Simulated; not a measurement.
# Sn2PbSe3: the cost of one run

Computed with an electronic-structure code (DFT PBE, scalar-relativistic, plane waves, PAW, unless a step's input says otherwise).

## (1) The structure to begin with

It takes space group Amm2 (No. 38, orthorhombic). Conventional cell: a = 13.235 Å, b = 4.272 Å, c = 12.161 Å, α = 90.00°, β = 90.00°, γ = 90.00°. Around Sn (site symmetry mm2) lie 5 Se at 2.79 to 3.07 Å. Around Sn (site symmetry m) lie 5 Se at 2.79 to 3.07 Å. Pb (site symmetry m) has 5 Se at 2.79 to 3.07 Å in its first shell of neighbours. Se (site symmetry m) has 1 Pb at 2.79 Å and 4 Sn at 3.07 Å in its first shell of neighbours. Se (site symmetry mm2) has 5 Sn at 2.79 to 3.07 Å in its first shell of neighbours. Se (site symmetry m) is surrounded by 3 Sn at 2.79 to 3.07 Å and 2 Pb at 3.07 Å. Se (site symmetry mm2) has 1 Sn at 2.79 Å and 4 Pb at 3.07 Å in its first shell of neighbours.

Structure file:

```cif
data_structure
_symmetry_space_group_name_H-M 'P 1'
_symmetry_Int_Tables_number 1
_cell_length_a 13.2351
_cell_length_b 6.4448
_cell_length_c 6.4448
_cell_angle_alpha 38.713
_cell_angle_beta 90.000
_cell_angle_gamma 90.000
_cell_volume 343.81
loop_
_atom_site_label
_atom_site_type_symbol
_atom_site_fract_x
_atom_site_fract_y
_atom_site_fract_z
_atom_site_occupancy
Sn1 Sn 0.50000 0.63176 0.63176 1
Sn2 Sn 0.66667 0.36824 0.36824 1
Sn3 Sn 0.00000 0.36824 0.36824 1
Sn4 Sn 0.33333 0.36824 0.36824 1
Pb1 Pb 0.83333 0.63176 0.63176 1
Pb2 Pb 0.16667 0.63176 0.63176 1
Se1 Se 0.83333 0.86129 0.86129 1
Se2 Se 0.16667 0.86129 0.86129 1
Se3 Se 0.50000 0.86129 0.86129 1
Se4 Se 0.66667 0.13871 0.13871 1
Se5 Se 0.00000 0.13871 0.13871 1
Se6 Se 0.33333 0.13871 0.13871 1
```

The start is an ordering of an alloy on its end members' structure types: elements ordered on the sites of the PbSe type, Pb/Sn on Pb (Amm2, No. 38).

## (2) A first look at the guess

input.yaml reads:

```yaml
crystal:
  lattice:
    - [13.23508843, 0.0, 0.0]
    - [0.0, 2.13609156, 6.08047467]
    - [0.0, -2.13609156, 6.08047467]
  atoms:
    - { symbol: Sn, position: [0.5, 0.63176072, 0.63176072] }
    - { symbol: Sn, position: [0.66666667, 0.36823928, 0.36823928] }
    - { symbol: Sn, position: [0.0, 0.36823928, 0.36823928] }
    - { symbol: Sn, position: [0.33333333, 0.36823928, 0.36823928] }
    - { symbol: Pb, position: [0.83333333, 0.63176072, 0.63176072] }
    - { symbol: Pb, position: [0.16666667, 0.63176072, 0.63176072] }
    - { symbol: Se, position: [0.83333333, 0.86128997, 0.86128997] }
    - { symbol: Se, position: [0.16666667, 0.86128997, 0.86128997] }
    - { symbol: Se, position: [0.5, 0.86128997, 0.86128997] }
    - { symbol: Se, position: [0.66666667, 0.13871003, 0.13871003] }
    - { symbol: Se, position: [0.0, 0.13871003, 0.13871003] }
    - { symbol: Se, position: [0.33333333, 0.13871003, 0.13871003] }
basis:
  ecutwfc: 420
kpoints:
  mp_grid: { grid: [2, 4, 4] }
hamiltonian:
  xc: pbe
scf:
  occupations: { method: gaussian, width: 0.1 }
  lower_state_search: "off"
output:
  forces: true
  stress: true
  eigenvalues: true
```

Run with:

```
dft run input.yaml --threads 4 --pin off --max-ram 8192MiB --backend cpu --events-out ev --progress --plain --runs-dir out
```

**Question.** How long does this run take on 4 threads of Intel Xeon 6975P-C (Granite Rapids), shared host, and how much memory does it need?

About 11 s, with a peak of 1.2 GiB.
